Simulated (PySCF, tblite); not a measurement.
# C₅H₁₆P₂Si: deprotonation, part 2 of 4

tblite 0.8.0 and PySCF 2.14.0. Atoms count from 0. The steps go on from the part before.

### Step 8. Optimising the geometry with GFN2-xTB

This step treats C₅H₁₅P₂Si−, `C[Si-](C)P(C)CCP`.

What the job is given:

```
{"job": {"kind": "relax", "xc": "GFN2-xTB", "basis": "xTB"}, "charge": -1, "multiplicity": 1}
C     -3.355400    -0.086100     0.310300
Si    -1.672100    -0.735500    -0.213600
C     -1.427900    -2.527300     0.462000
P     -0.116500     0.566400     0.796500
C     -0.367100     2.103800    -0.147500
C      1.373500    -0.114000    -0.083000
C      2.654500     0.621200     0.337800
P      4.158100    -0.118900    -0.485700
H     -3.446200    -0.023900     1.395400
H     -3.561800     0.908900    -0.081800
H     -4.169300    -0.735200    -0.048000
H     -2.257100    -3.166300     0.108700
H     -0.519000    -2.954900     0.147300
H     -1.447400    -2.540300     1.536000
H     -0.284200     1.945300    -1.228500
H     -1.360700     2.498400     0.085700
H      0.370100     2.859500     0.149100
H      1.466700    -1.183700     0.174700
H      1.241400    -0.026600    -1.148400
H      2.802800     0.519700     1.438400
H      2.582000     1.692100     0.115900
H      5.001200     0.933500    -0.188000
H      3.874100     0.416200    -1.728900
```

Log:

```text
step      E/eV     max force
  0    -687.19040    2.327
  1    -687.34192    1.536
  2    -687.40947    0.816
  3    -687.43799    0.420
  4    -687.44919    0.282
  5    -687.45788    0.203
  6    -687.46548    0.238
  7    -687.47369    0.245
  8    -687.48220    0.260
  9    -687.49198    0.294
 10    -687.50331    0.329
 11    -687.51332    0.308
 12    -687.51913    0.209
 13    -687.52236    0.120
 14    -687.52468    0.109
 15    -687.52667    0.093
 16    -687.52811    0.082
 17    -687.52890    0.070
 18    -687.52943    0.055
 19    -687.53000    0.077
 20    -687.53066    0.089
 21    -687.53127    0.062
 22    -687.53171    0.046
 23    -687.53199    0.040
 24    -687.53226    0.048
 25    -687.53259    0.047
 26    -687.53297    0.048
 27    -687.53333    0.046
 28    -687.53367    0.061
 29    -687.53404    0.072
 30    -687.53443    0.056
 31    -687.53475    0.036
 32    -687.53494    0.027
 33    -687.53505    0.035
 34    -687.53518    0.033
 35    -687.53536    0.033
 36    -687.53559    0.036
 37    -687.53586    0.035
 38    -687.53614    0.040
 39    -687.53644    0.040
 40    -687.53676    0.037
 41    -687.53705    0.035
 42    -687.53729    0.030
 43    -687.53751    0.032
 44    -687.53781    0.037
 45    -687.53822    0.055
 46    -687.53869    0.059
 47    -687.53905    0.037
 48    -687.53925    0.030
 49    -687.53939    0.027
 50    -687.53952    0.030
 51    -687.53969    0.033
 52    -687.53986    0.025
 53    -687.53998    0.026
 54    -687.54006    0.024
 55    -687.54014    0.022
 56    -687.54023    0.022
 57    -687.54032    0.023
 58    -687.54039    0.018
 59    -687.54044    0.015
 60    -687.54050    0.018
 61    -687.54057    0.021
 62    -687.54065    0.021
 63    -687.54072    0.019
 64    -687.54078    0.016
 65    -687.54085    0.026
 66    -687.54094    0.032
 67    -687.54105    0.026
 68    -687.54112    0.021
 69    -687.54117    0.021
 70    -687.54122    0.020
 71    -687.54128    0.021
 72    -687.54135    0.020
 73    -687.54139    0.017
 74    -687.54142    0.012
 75    -687.54145    0.016
 76    -687.54148    0.015
 77    -687.54150    0.007
```

Along the way: (not every step is listed)

```tsv
step	energy from step 0 (eV)	largest force (eV/Å)
0	0.0000	2.3273
1	-0.1515	1.5360
2	-0.2191	0.8157
3	-0.2476	0.4204
4	-0.2588	0.2819
5	-0.2675	0.2029
6	-0.2751	0.2383
7	-0.2833	0.2448
8	-0.2918	0.2601
14	-0.3343	0.1092
20	-0.3403	0.0891
26	-0.3426	0.0484
32	-0.3445	0.0270
38	-0.3457	0.0404
44	-0.3474	0.0371
50	-0.3491	0.0304
56	-0.3498	0.0222
62	-0.3503	0.0208
68	-0.3507	0.0214
72	-0.3510	0.0199
73	-0.3510	0.0169
74	-0.3510	0.0118
75	-0.3511	0.0157
76	-0.3511	0.0150
77	-0.3511	0.0075
```

Distances of close pairs at the start and the end, largest changes first:

```tsv
bond	before (Å)	after (Å)	change (Å)
C0–Si1	1.879	1.940	+0.062
C2–H12	1.053	1.090	+0.037
P3–C4	1.821	1.852	+0.030
C6–H19	1.115	1.095	-0.020
C5–H18	1.077	1.096	+0.019
C2–H13	1.074	1.090	+0.016
P7–H21	1.381	1.397	+0.016
C2–H11	1.105	1.090	-0.015
```

The final coordinates are the input of the step that follows.

### Step 9. Harmonic vibrations with GFN2-xTB

What the job is given:

```
{"job": {"kind": "ir", "xc": "GFN2-xTB", "basis": "xTB"}, "charge": -1, "multiplicity": 1}
C     -3.266479    -0.122892     0.293184
Si    -1.542164    -0.673840    -0.405288
C     -1.444398    -2.414860     0.441232
P     -0.129435     0.566387     0.885803
C     -0.369648     2.080999    -0.151690
C      1.360556    -0.117583     0.003940
C      2.642544     0.601211     0.398623
P      4.103122    -0.099941    -0.508953
H     -3.361343    -0.266763     1.369958
H     -3.462845     0.927798     0.082095
H     -4.053801    -0.702079    -0.188762
H     -2.172061    -3.080551    -0.022461
H     -0.462568    -2.867750     0.307328
H     -1.653338    -2.389446     1.511199
H     -0.398096     1.813235    -1.208874
H     -1.326349     2.522411     0.127513
H      0.413610     2.818896     0.037511
H      1.431531    -1.177331     0.269706
H      1.193285    -0.059715    -1.078113
H      2.825111     0.479133     1.471111
H      2.564276     1.671527     0.187184
H      4.941702     1.005934    -0.348128
H      3.706322     0.337354    -1.769777
```

Log:

```text
mode    cm-1     km/mol
  1      32.9      1.36
  2      53.3      2.30
  3      64.5      1.45
  4      71.2      1.31
  5     117.6      0.20
  6     128.6      1.09
  7     139.1      0.05
  8     149.7      2.33
  9     159.6      1.11
 10     180.3      5.89
 11     204.7      2.40
 12     222.9      3.34
 13     237.8      1.46
 14     256.5      3.84
 15     309.5      3.63
 16     441.0     61.94
 17     639.4     34.36
 18     664.2     48.04
 19     684.1      0.29
 20     702.7      8.52
 21     722.8      6.71
 22     730.0     29.46
 23     753.4      0.92
 24     767.3      9.03
 25     774.1     15.61
 26     792.4     54.17
 27     807.1     85.20
 28     829.7      2.00
 29     868.4      9.99
 30     882.1      0.20
 31     944.4     33.65
 32    1047.3      1.40
 33    1071.8      2.76
 34    1149.5     21.69
 35    1163.8     24.41
 36    1224.2      2.28
 37    1254.2      2.53
 38    1313.6      8.02
 39    1353.2      3.65
 40    1359.4      5.01
 41    1440.9      1.94
 42    1450.0      2.22
 43    1459.3      1.16
 44    1482.4      0.09
 45    1516.9      0.17
 46    1521.7      3.82
 47    1532.8      0.35
 48    1539.3      5.55
 49    2230.2    177.59
 50    2326.0    214.53
 51    2886.0     23.32
 52    2921.6     13.18
 53    2934.1      5.72
 54    2935.4     10.89
 55    2941.0     89.58
 56    2944.0     21.95
 57    2959.6      5.64
 58    2965.5    118.96
 59    2977.4     15.94
 60    2984.3    184.05
 61    2989.5     21.86
 62    2991.8    109.33
 63    2994.4     36.19
ZPE 479.656  H(298)-E 519.773  G(298)-E 374.483 kJ/mol  S 487.30 J/(mol K)
```

Which atoms move in the most intense modes:

```tsv
cm⁻¹	km/mol	atoms
441	61.9	P3 51 %, Si1 39 %
807	85.2	H12 20 %, H9 18 %
2230	177.6	H21 76 %, H22 21 %
2326	214.5	H22 75 %, H21 21 %
2941	89.6	H16 69 %, H20 13 %
2966	119.0	H13 48 %, H8 43 %
2984	184.1	H11 30 %, H10 19 %, H12 19 %, H9 18 %
2992	109.3	H12 31 %, H15 25 %, H11 20 %, H9 16 %
```

### Step 10. Single point (C5H15P2Si−, C[Si-](C)P(C)CCP): M06-2X/ma-def2-SVP

Geometry: GFN2-xTB.

Settings changed since step 9:

```diff
@@ -1,2 +1,2 @@
-{"job": {"kind": "ir", "xc": "GFN2-xTB", "basis": "xTB"}, "charge": -1, "multiplicity": 1}
+{"job": {"kind": "sp", "xc": "M06-2X", "basis": "ma-def2-SVP", "grid": 3}, "charge": -1, "multiplicity": 1}
 C     -3.266479    -0.122892     0.293184
```

Log:

```text
coarse grid: 82216 points
cycle   1  E = -1171.0874387288  dE =  6.123e-01  |g| = 4.605e-01  |ddm| = 5.242e+00
cycle   2  E = -1171.1068534141  dE = -1.941e-02  |g| = 4.323e-01  |ddm| = 7.435e+00
cycle   3  E = -1171.1647649457  dE = -5.791e-02  |g| = 3.502e-02  |ddm| = 4.970e+00
cycle   4  E = -1171.1651824951  dE = -4.175e-04  |g| = 1.491e-02  |ddm| = 2.440e-01
cycle   5  E = -1171.1652523798  dE = -6.988e-05  |g| = 4.628e-03  |ddm| = 9.955e-02
cycle   6  E = -1171.1652599035  dE = -7.524e-06  |g| = 1.185e-03  |ddm| = 1.819e-02
final grid: 275256 points
cycle   7  E = -1171.1648329516  dE = -9.811e-06  |g| = 2.224e-03  |ddm| = 3.759e-02
cycle   8  E = -1171.1648333182  dE = -3.666e-07  |g| = 2.146e-03  |ddm| = 9.559e-03
cycle   9  E = -1171.1648345845  dE = -1.266e-06  |g| = 1.690e-04  |ddm| = 3.865e-03
cycle  10  E = -1171.1648345969  dE = -1.247e-08  |g| = 1.117e-04  |ddm| = 1.820e-03
cycle  11  E = -1171.1648346017  dE = -4.798e-09  |g| = 2.648e-05  |ddm| = 6.995e-04
converged SCF energy = -1171.1648346017
```

Run time: 50 s. Hardware: 1 thread of Intel Xeon Platinum 8488C, shared host; peak memory 0.79 GiB.

### Step 11. Optimising the geometry with GFN2-xTB

This step treats C₅H₁₅P₂Si−, `C[SiH](C)P(C)C[CH-]P`.

What the job is given:

```
{"job": {"kind": "relax", "xc": "GFN2-xTB", "basis": "xTB"}, "charge": -1, "multiplicity": 1}
C     -3.355400    -0.086100     0.310300
Si    -1.672100    -0.735500    -0.213600
C     -1.427900    -2.527300     0.462000
P     -0.116500     0.566400     0.796500
C     -0.367100     2.103800    -0.147500
C      1.373500    -0.114000    -0.083000
C      2.654500     0.621200     0.337800
P      4.158100    -0.118900    -0.485700
H     -3.446200    -0.023900     1.395400
H     -3.561800     0.908900    -0.081800
H     -4.169300    -0.735200    -0.048000
H     -1.581000    -0.765300    -1.669200
H     -2.259800    -3.157200     0.125500
H     -0.500400    -2.959200     0.121800
H     -1.462300    -2.521500     1.545400
H     -0.283100     1.930200    -1.208100
H     -1.353200     2.502700     0.067700
H      0.365400     2.841900     0.142600
H      1.468100    -1.166400     0.186600
H      1.252800    -0.029600    -1.148000
H      2.582000     1.692100     0.115900
H      5.001200     0.933500    -0.188000
H      3.874100     0.416200    -1.728900
```

Log:

```text
step      E/eV     max force
  0    -686.42889    2.446
  1    -686.64790    1.730
  2    -686.78514    0.921
  3    -686.81629    0.651
  4    -686.85085    0.352
  5    -686.85825    0.307
  6    -686.87265    0.371
  7    -686.88257    0.434
  8    -686.89849    0.402
  9    -686.90884    0.251
 10    -686.91606    0.159
 11    -686.92037    0.170
 12    -686.92444    0.145
 13    -686.92858    0.167
 14    -686.93193    0.147
 15    -686.93453    0.136
 16    -686.93699    0.136
 17    -686.93976    0.163
 18    -686.94292    0.145
 19    -686.94618    0.158
 20    -686.94926    0.185
 21    -686.95225    0.162
 22    -686.95550    0.156
 23    -686.95938    0.170
 24    -686.96406    0.180
 25    -686.96937    0.195
 26    -686.97490    0.187
 27    -686.98021    0.211
 28    -686.98475    0.192
 29    -686.98830    0.153
 30    -686.99094    0.124
 31    -686.99276    0.078
 32    -686.99423    0.099
 33    -686.99594    0.109
 34    -686.99823    0.132
 35    -687.00082    0.140
 36    -687.00303    0.101
 37    -687.00453    0.070
 38    -687.00552    0.072
 39    -687.00653    0.085
 40    -687.00776    0.099
 41    -687.00943    0.095
 42    -687.01035    0.067
 43    -687.01147    0.095
 44    -687.01276    0.119
 45    -687.01447    0.119
 46    -687.01624    0.137
 47    -687.01789    0.107
 48    -687.01937    0.090
 49    -687.02075    0.081
 50    -687.02188    0.101
 51    -687.02290    0.088
 52    -687.02372    0.067
 53    -687.02426    0.043
 54    -687.02464    0.051
 55    -687.02498    0.059
 56    -687.02533    0.048
 57    -687.02560    0.031
 58    -687.02576    0.025
 59    -687.02588    0.023
 60    -687.02600    0.026
 61    -687.02615    0.030
 62    -687.02631    0.030
 63    -687.02647    0.027
 64    -687.02665    0.031
 65    -687.02685    0.042
 66    -687.02703    0.040
 67    -687.02716    0.025
 68    -687.02724    0.017
 69    -687.02729    0.016
 70    -687.02735    0.017
 71    -687.02741    0.023
 72    -687.02750    0.026
 73    -687.02761    0.026
 74    -687.02774    0.029
 75    -687.02788    0.033
 76    -687.02799    0.025
 77    -687.02809    0.024
 78    -687.02818    0.023
 79    -687.02827    0.026
 80    -687.02837    0.030
 81    -687.02846    0.021
 82    -687.02854    0.020
 83    -687.02862    0.021
 84    -687.02870    0.024
 85    -687.02879    0.025
 86    -687.02889    0.023
 87    -687.02898    0.020
 88    -687.02906    0.020
 89    -687.02914    0.022
 90    -687.02923    0.024
 91    -687.02930    0.017
 92    -687.02934    0.013
 93    -687.02936    0.011
 94    -687.02938    0.011
 95    -687.02941    0.013
 96    -687.02945    0.015
 97    -687.02949    0.017
 98    -687.02951    0.015
 99    -687.02954    0.012
100    -687.02956    0.011
101    -687.02958    0.012
102    -687.02960    0.008
```

Along the way: (not every step is listed)

```tsv
step	energy from step 0 (eV)	largest force (eV/Å)
0	0.0000	2.4459
1	-0.2190	1.7297
2	-0.3562	0.9210
3	-0.3874	0.6507
4	-0.4220	0.3524
5	-0.4294	0.3071
6	-0.4438	0.3708
7	-0.4537	0.4340
8	-0.4696	0.4018
16	-0.5081	0.1356
24	-0.5352	0.1804
32	-0.5653	0.0990
40	-0.5789	0.0994
48	-0.5905	0.0898
56	-0.5964	0.0484
64	-0.5978	0.0305
72	-0.5986	0.0259
80	-0.5995	0.0296
88	-0.6002	0.0196
96	-0.6006	0.0152
97	-0.6006	0.0173
98	-0.6006	0.0153
99	-0.6006	0.0120
100	-0.6007	0.0108
101	-0.6007	0.0124
102	-0.6007	0.0085
```

Close pairs (by a distance rule), those that changed most:

```tsv
bond	before (Å)	after (Å)	change (Å)
C6–P7	1.867	1.743	-0.125
P7–H22	1.383	1.447	+0.064
C5–C6	1.536	1.495	-0.041
C0–Si1	1.879	1.916	+0.038
Si1–P3	2.266	2.229	-0.037
P3–C4	1.821	1.855	+0.034
Si1–H11	1.459	1.490	+0.031
C5–H19	1.075	1.104	+0.029
```

The final coordinates are the input of the step that follows.

### Step 12. Infrared spectrum with GFN2-xTB

What the job is given:

```
{"job": {"kind": "ir", "xc": "GFN2-xTB", "basis": "xTB"}, "charge": -1, "multiplicity": 1}
C     -3.402024    -0.078233     0.393784
Si    -1.683800    -0.727960    -0.152567
C     -1.548585    -2.532794     0.452533
P     -0.015800     0.432689     0.763737
C     -0.359542     2.062186    -0.053440
C      1.411134    -0.105784    -0.331214
C      2.579022     0.793670    -0.081877
P      4.149510     0.045281    -0.185411
H     -3.441956     0.038930     1.471912
H     -3.618581     0.888837    -0.048660
H     -4.194096    -0.761306     0.103783
H     -1.788054    -0.801947    -1.636773
H     -2.385844    -3.137321     0.116651
H     -0.634693    -2.989838     0.087561
H     -1.519195    -2.569407     1.537265
H     -0.401291     1.959955    -1.138059
H     -1.301176     2.465068     0.317486
H      0.448974     2.741732     0.211399
H      1.649143    -1.131025    -0.034181
H      1.012483    -0.127477    -1.360730
H      2.517010     1.749429    -0.618534
H      4.914259     1.137759     0.263298
H      4.786674     0.224235    -1.472191
```

Log:

```text
mode    cm-1     km/mol
  1      20.3      0.65
  2      47.2      2.14
  3      71.0      3.87
  4      86.6      2.09
  5      94.7      0.22
  6     104.0      0.45
  7     124.0      2.01
  8     144.3      2.70
  9     171.0      1.08
 10     190.5      8.12
 11     198.3      0.65
 12     226.1      1.08
 13     235.9      8.32
 14     254.7      3.80
 15     301.5      2.50
 16     467.5     12.88
 17     588.7     94.56
 18     598.6    153.18
 19     642.9     18.45
 20     653.4    227.87
 21     684.4     42.93
 22     716.9     55.54
 23     725.4     36.71
 24     739.6     49.90
 25     771.1     77.69
 26     801.2      4.85
 27     825.0    128.10
 28     828.3     83.50
 29     840.4     50.40
 30     844.2    315.19
 31     870.6     16.72
 32     876.0      7.58
 33     967.9    171.36
 34    1073.9    191.05
 35    1112.0     15.55
 36    1183.8    141.88
 37    1255.4    124.60
 38    1280.9     25.14
 39    1301.3      3.24
 40    1361.1      4.36
 41    1363.2      2.85
 42    1427.4      6.45
 43    1455.6      0.78
 44    1467.3      4.33
 45    1494.8      0.27
 46    1499.6      0.67
 47    1503.7      0.58
 48    1507.9      0.57
 49    1790.3    810.25
 50    2019.1    333.07
 51    2141.4    428.42
 52    2727.2     94.14
 53    2829.4    139.40
 54    2932.0     29.46
 55    2962.2     20.81
 56    2990.0     33.43
 57    3001.5      6.21
 58    3028.9     20.37
 59    3036.1    105.61
 60    3038.1     12.17
 61    3042.0     48.68
 62    3045.0     34.61
 63    3049.9     29.04
ZPE 464.348  H(298)-E 505.292  G(298)-E 358.064 kJ/mol  S 493.81 J/(mol K)
```

Which atoms move in the most intense modes:

```tsv
cm⁻¹	km/mol	atoms
599	153.2	H11 78 %
653	227.9	C5 44 %, P3 12 %, H11 11 %, H22 11 %
844	315.2	H12 22 %, H10 19 %
968	171.4	C6 22 %, P7 13 %, H20 12 %
1074	191.1	C6 33 %, C5 32 %, H20 23 %
1790	810.2	H22 96 %
2019	333.1	H11 97 %
2141	428.4	H21 96 %
```

### Step 13. Single point (C₅H₁₅P₂Si−, C[SiH](C)P(C)C[CH-]P): M06-2X/ma-def2-SVP

Geometry: GFN2-xTB.

Settings changed since step 12:

```diff
@@ -1,2 +1,2 @@
-{"job": {"kind": "ir", "xc": "GFN2-xTB", "basis": "xTB"}, "charge": -1, "multiplicity": 1}
+{"job": {"kind": "sp", "xc": "M06-2X", "basis": "ma-def2-SVP", "grid": 3}, "charge": -1, "multiplicity": 1}
 C     -3.402024    -0.078233     0.393784
```

Log:

```text
coarse grid: 82216 points
cycle   1  E = -1171.0372668206  dE =  6.878e-01  |g| = 5.408e-01  |ddm| = 5.046e+00
cycle   2  E = -1170.9323366687  dE =  1.049e-01  |g| = 7.698e-01  |ddm| = 2.936e+01
cycle   3  E = -1171.1300082202  dE = -1.977e-01  |g| = 1.375e-01  |ddm| = 2.829e+01
cycle   4  E = -1171.1354139104  dE = -5.406e-03  |g| = 4.581e-02  |ddm| = 4.105e-01
cycle   5  E = -1171.1361281563  dE = -7.142e-04  |g| = 6.036e-03  |ddm| = 4.765e-01
cycle   6  E = -1171.1361532460  dE = -2.509e-05  |g| = 3.396e-03  |ddm| = 1.737e-01
cycle   7  E = -1171.1361595102  dE = -6.264e-06  |g| = 8.125e-04  |ddm| = 7.177e-02
final grid: 275256 points
cycle   8  E = -1171.1356892141  dE = -7.271e-06  |g| = 2.227e-03  |ddm| = 4.390e-02
cycle   9  E = -1171.1356890375  dE =  1.766e-07  |g| = 2.491e-03  |ddm| = 1.303e-02
cycle  10  E = -1171.1356907163  dE = -1.679e-06  |g| = 2.972e-04  |ddm| = 6.040e-03
cycle  11  E = -1171.1356907440  dE = -2.770e-08  |g| = 1.197e-04  |ddm| = 1.770e-03
cycle  12  E = -1171.1356907504  dE = -6.381e-09  |g| = 2.705e-05  |ddm| = 1.642e-03
converged SCF energy = -1171.1356907504
```

It took 51 s on 1 thread of Intel Xeon Platinum 8488C, shared host; peak memory 0.79 GiB.

(Continued in part 3 of 4.)
